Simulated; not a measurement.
# Ge6Cl: the cost of one run

Program: an electronic-structure code. Level of theory: DFT PBE, scalar-relativistic, plane waves, PAW. These are calculated values, not measurements.

2 further runs of the same task are left out: 2 set aside as unsound or not needed.

## (1) The starting structure

Symmetry: P1, No. 1, triclinic system. Conventional cell: a = 4.074 Å, b = 5.762 Å, c = 19.524 Å, α = 90.00°, β = 90.00°, γ = 90.00°. Ge (site symmetry 1) is surrounded by 3 Ge at 2.49 Å. Around Ge (site symmetry 1) lie 4 Ge at 2.49 Å. Around Ge (site symmetry 1) lie 1 Cl at 2.28 Å and 3 Ge at 2.45 to 2.49 Å. Ge (site symmetry 1) has 3 Ge at 2.45 to 2.49 Å as nearest neighbours. Around Cl (site symmetry 1) lie 1 Ge at 2.28 Å.

Structure file:

```cif
data_structure
_symmetry_space_group_name_H-M 'P1'
_symmetry_Int_Tables_number 1
_cell_length_a 4.0741
_cell_length_b 5.7616
_cell_length_c 19.5242
_cell_angle_alpha 90.000
_cell_angle_beta 90.000
_cell_angle_gamma 90.000
_cell_volume 458.29
loop_
_atom_site_label
_atom_site_type_symbol
_atom_site_symmetry_multiplicity
_atom_site_Wyckoff_symbol
_atom_site_fract_x
_atom_site_fract_y
_atom_site_fract_z
_atom_site_occupancy
Ge1 Ge 1 a 0.50000 0.00000 0.20487 1
Ge2 Ge 1 a 0.00000 0.25000 0.20487 1
Ge3 Ge 1 a 0.00000 0.50052 0.30874 1
Ge4 Ge 1 a 0.50000 0.74948 0.30874 1
Ge5 Ge 1 a 0.50000 0.00692 0.41099 1
Ge6 Ge 1 a 0.00000 0.24308 0.41099 1
Cl1 Cl 1 a 0.66667 0.00692 0.52232 1
```

This is the geometry of the first run shown, built on a cell relaxed beforehand with the same method.

## (2) The scan

Atoms count from 1 in the order of the input.

Cl is moved over the surface cell; relaxed at each place: the height of the adsorbate's atoms; substrate rigid; the origin of the map has the adsorbate above Ge5.

The axes are (1) position of Cl7 along the first surface vector, from above Ge5: 6 values from 0.000 to 0.833, periodic; (2) position of Cl7 along the second surface vector, from above Ge5: 6 values from 0.000 to 0.833, periodic.

Relaxed at each point: the height of the adsorbate's atoms; substrate rigid. Points are written as (first, second).

The two vectors of the plane (Å): (4.074, 0.000, 0.000); (0.000, 5.762, 0.000).

## (3) Point (1/6, 0/6) of the map's two axes

The input, input.yaml:

```yaml
crystal:
  lattice:
    - [4.0740542216, 0.0, 0.0]
    - [0.0, 5.761582734, 0.0]
    - [0.0, 0.0, 19.5242196567]
  atoms:
    - { symbol: Ge, position: [0.5, 0.0, 0.204873745] }
    - { symbol: Ge, position: [0.0, 0.25, 0.204873745] }
    - { symbol: Ge, position: [0.0, 0.500515658, 0.3087424243] }
    - { symbol: Ge, position: [0.5, 0.749484342, 0.3087424243] }
    - { symbol: Ge, position: [0.5, 0.0069199668, 0.410987983] }
    - { symbol: Ge, position: [0.0, 0.2430800332, 0.410987983] }
    - { symbol: Cl, position: [0.6666666667, 0.0069199668, 0.5223223297] }
basis:
  ecutwfc: 420
kpoints:
  mp_grid: { grid: [7, 5, 1] }
hamiltonian:
  xc: pbe
  pseudopotentials: { kind: paw, paw: { folder: soft_1 } }
scf:
  occupations: { method: gaussian, width: 0.1 }
output:
  forces: true
  eigenvalues: true
relax:
  adjacent_minimum: "off"
  f_tol: 0.025
  max_steps: 16
  constraints: [{ sites: [0, 1, 2, 3, 4, 5] }, { sites: [6], fix: xy }]
efield:
  axis: 3
  dipole_correction: true
  ramp_width: 0.04
```

Started as:

```bash
dft run input.yaml --threads 4 --pin off --max-ram 12288MiB --backend cpu --events-out ev --progress --plain --runs-dir out
```

**Question.** How long does this run take on 4 threads of Arm Neoverse N1, shared host, and how much memory does it need?

About 73 s, with a peak of 1.1 GiB.
